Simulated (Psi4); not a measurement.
**CH2F3Si (SMILES [CH2][Si](F)(F)F): U-wB97X-V/def2-SVP**

Aim: the vertical ionisation energy of CH2F3Si at U-wB97X-V/def2-SVP, from 2 runs. 

The results are computed with Psi4 1.11.

**1. The structure to begin with**

CH2F3Si has 7 atoms, charge 0, and is taken as a doublet. SMILES: `[CH2][Si](F)(F)F`. The coordinates come from a PBE0-D4/def2-TZVP relaxation.

Bond lengths: C1–Si2 1.812 Å, Si2–F3 1.577 Å, Si2–F4 1.578 Å, Si2–F5 1.577 Å, C1–H6 1.084 Å, C1–H7 1.084 Å. Angles: C1–Si2–F3 111.1°, C1–Si2–F4 112.7°, C1–Si2–F5 111.2°, F3–Si2–F4 106.8°, F3–Si2–F5 108.2°, F4–Si2–F5 106.7°, Si2–C1–H6 122.2°, Si2–C1–H7 122.2°, H6–C1–H7 115.6°.

**2. A single-point energy at U-wB97X-V/def2-SVP**

Contents of ch2f3si.xyz:

```xyz
7
CH2F3Si
C     -0.691800     0.401700     0.763500
Si     0.442900    -0.260900    -0.483500
F      0.009400     0.178500    -1.934200
F      0.495400    -1.838000    -0.481100
F      1.916900     0.241300    -0.236600
H     -1.731100     0.616200     0.542200
H     -0.380400     0.593100     1.784100
```

Contents of run.py:

```python
import numpy as np
from ase.calculators.psi4 import Psi4
from ase.io import read

a = read('ch2f3si.xyz')
calc = Psi4(atoms=a, method='wb97x-v', basis='def2-SVP', memory='2200MB', num_threads=1, charge=0, multiplicity=2, label='psi4-calc', reference='uks')
calc.psi4.set_options({'puream': True, 'e_convergence': 1e-09, 'd_convergence': 1e-08, 'scf_type': 'pk', 'dft_radial_points': 99, 'dft_spherical_points': 590, 'maxiter': 100})
a.calc = calc

print(f'energy: {a.get_potential_energy():.6f} eV')
```

The run is started by

```bash
python run.py
```

psi4-calc.dat:

```text
[...]
  Running in c1 symmetry.
[...]
  Nuclear repulsion =  252.903389313826551
[...]
  Multiplicity = 2
[...]
  Nalpha       = 25
  Nbeta        = 24
[...]
    Number of basis functions: 84
[...]
   @UKS iter   1:  -627.82243792259430   -7.58664e-01   6.79191e-03 ADIIS/DIIS
[...]
   @UKS iter  12:  -627.94606345872330   -1.81899e-12   3.60549e-09 DIIS
[...]
   @S^2 Observed:                7.524920245E-01
[...]
    Orbital Energies [Eh]
    ---------------------
    Alpha Occupied:
       1A    -66.244276     2A    -24.772049     3A    -24.771915
       4A    -24.770600     5A    -10.325357     6A     -5.494579
       7A     -3.850329     8A     -3.850079     9A     -3.846115
      10A     -1.335100    11A     -1.304170    12A     -1.302586
      13A     -0.847245    14A     -0.694638    15A     -0.628536
      16A     -0.626239    17A     -0.609184    18A     -0.575739
      19A     -0.571702    20A     -0.565684    21A     -0.546248
      22A     -0.536862    23A     -0.527316    24A     -0.500201
      25A     -0.382358
    Alpha Virtual:
[...]
  @UKS Final Energy:  -627.94606345872330
   => Energetics <=
    Nuclear Repulsion Energy =            252.9033893138265512
    One-Electron Energy =               -1374.4296461333246953
    Two-Electron Energy =                 536.0167294960285744
    DFT Exchange-Correlation Energy =     -42.6390227835055526
    Empirical Dispersion Energy =           0.0000000000000000
    VV10 Nonlocal Energy =                  0.2024866482516361
    Total Energy =                       -627.9460634587233017
[...]
 Multipole Moments:
 ------------------------------------------------------------------------------------
     Multipole            Electronic (a.u.)      Nuclear  (a.u.)        Total (a.u.)
 ------------------------------------------------------------------------------------
 L = 1.  Multiply by 2.5417464519 to convert [e a0] to [Debye]
 Dipole X            :          3.2239899           -3.8020410           -0.5780512
 Dipole Y            :         -1.8709765            2.1999371            0.3289606
 Dipole Z            :         -3.5427481            4.1778927            0.6351446
 Magnitude           :                                                    0.9196559
[...]
```

Standard output:

```text
energy: -17087.282735 eV
```

It took 82 s on 1 thread of Intel Xeon 6975P-C (Granite Rapids), shared host; peak memory 1.1 GiB.

**3. The singlet cation**

Contents of job.inp:

```
memory 2.2 GB

molecule system {
  1 1
  C     -0.691800     0.401700     0.763500
  Si     0.442900    -0.260900    -0.483500
  F      0.009400     0.178500    -1.934200
  F      0.495400    -1.838000    -0.481100
  F      1.916900     0.241300    -0.236600
  H     -1.731100     0.616200     0.542200
  H     -0.380400     0.593100     1.784100
  symmetry c1
  no_reorient
  no_com
}

set {
  basis                def2-SVP
  puream               true
  e_convergence        1e-09
  d_convergence        1e-08
  scf_type             pk
  dft_radial_points    99
  dft_spherical_points 590
}

e_tot, wfn = energy('wb97x-v', return_wfn=True)
print_variables()
```

The run is started by

```bash
psi4 -n 1 job.inp job.out
```

job.out:

```text
[...]
  Running in c1 symmetry.
[...]
  Nuclear repulsion =  252.903389313826551
[...]
  Multiplicity = 1
[...]
  Nalpha       = 24
  Nbeta        = 24
[...]
    Number of basis functions: 84
[...]
   @RKS iter   1:  -627.42613468090019   -3.62361e-01   6.59504e-03 DIIS/ADIIS
[...]
   @RKS iter  13:  -627.55068081688000   -1.35287e-11   8.74220e-09 DIIS
[...]
    Orbital Energies [Eh]
    ---------------------
    Doubly Occupied:
       1A    -66.491637     2A    -24.991058     3A    -24.983934
       4A    -24.983171     5A    -10.734783     6A     -5.742120
       7A     -4.096923     8A     -4.096612     9A     -4.095840
      10A     -1.546486    11A     -1.514803    12A     -1.511978
      13A     -1.170736    14A     -0.934206    15A     -0.905919
      16A     -0.855387    17A     -0.833490    18A     -0.828123
      19A     -0.777518    20A     -0.776466    21A     -0.763314
      22A     -0.753307    23A     -0.748752    24A     -0.731337
[...]
  @RKS Final Energy:  -627.55068081688000
   => Energetics <=
    Nuclear Repulsion Energy =            252.9033893138265512
    One-Electron Energy =               -1362.4818187158271030
    Two-Electron Energy =                 524.2807891651820000
    DFT Exchange-Correlation Energy =     -42.4529468807043600
    Empirical Dispersion Energy =           0.0000000000000000
    VV10 Nonlocal Energy =                  0.1999063006428999
    Total Energy =                       -627.5506808168800035
[...]
 Multipole Moments:
 ------------------------------------------------------------------------------------
     Multipole            Electronic (a.u.)      Nuclear  (a.u.)        Total (a.u.)
 ------------------------------------------------------------------------------------
 L = 1.  Multiply by 2.5417464519 to convert [e a0] to [Debye]
 Dipole X            :        -42.4719268           41.0705517           -1.4013751
 Dipole Y            :         24.9550148          -24.1826363            0.7723785
 Dipole Z            :         46.3928893          -44.8409333            1.5519560
 Magnitude           :                                                    2.2291228
[...]
```

Wall time 78 s (1 thread of Intel Xeon 6975P-C (Granite Rapids), shared host); peak memory 1.1 GiB.

**4. Outcome**

Level: U-wB97X-V/def2-SVP.

| quantity | value |
| --- | --- |
| doublet CH2F3Si: total energy | -627.94606 Eh |
| doublet CH2F3Si: dipole moment | 2.34 D |
| doublet CH2F3Si: HOMO energy (highest over α and β) | -10.40 eV |
| doublet CH2F3Si: LUMO energy (lowest over α and β) | -0.98 eV |
| doublet CH2F3Si: ⟨S²⟩ | 0.752 |
| singlet cation: total energy | -627.55068 Eh |
| singlet cation: HOMO energy | -19.90 eV |
| singlet cation: LUMO energy | -11.00 eV |
| singlet cation: HOMO–LUMO gap | 8.90 eV |
| vertical ionisation energy (to the singlet cation) | 10.759 eV |

**Reading.** The vertical ionisation energy comes to 10.76 eV (1038 kJ/mol). Only the singlet of the ionised species was computed; a triplet could lie lower.
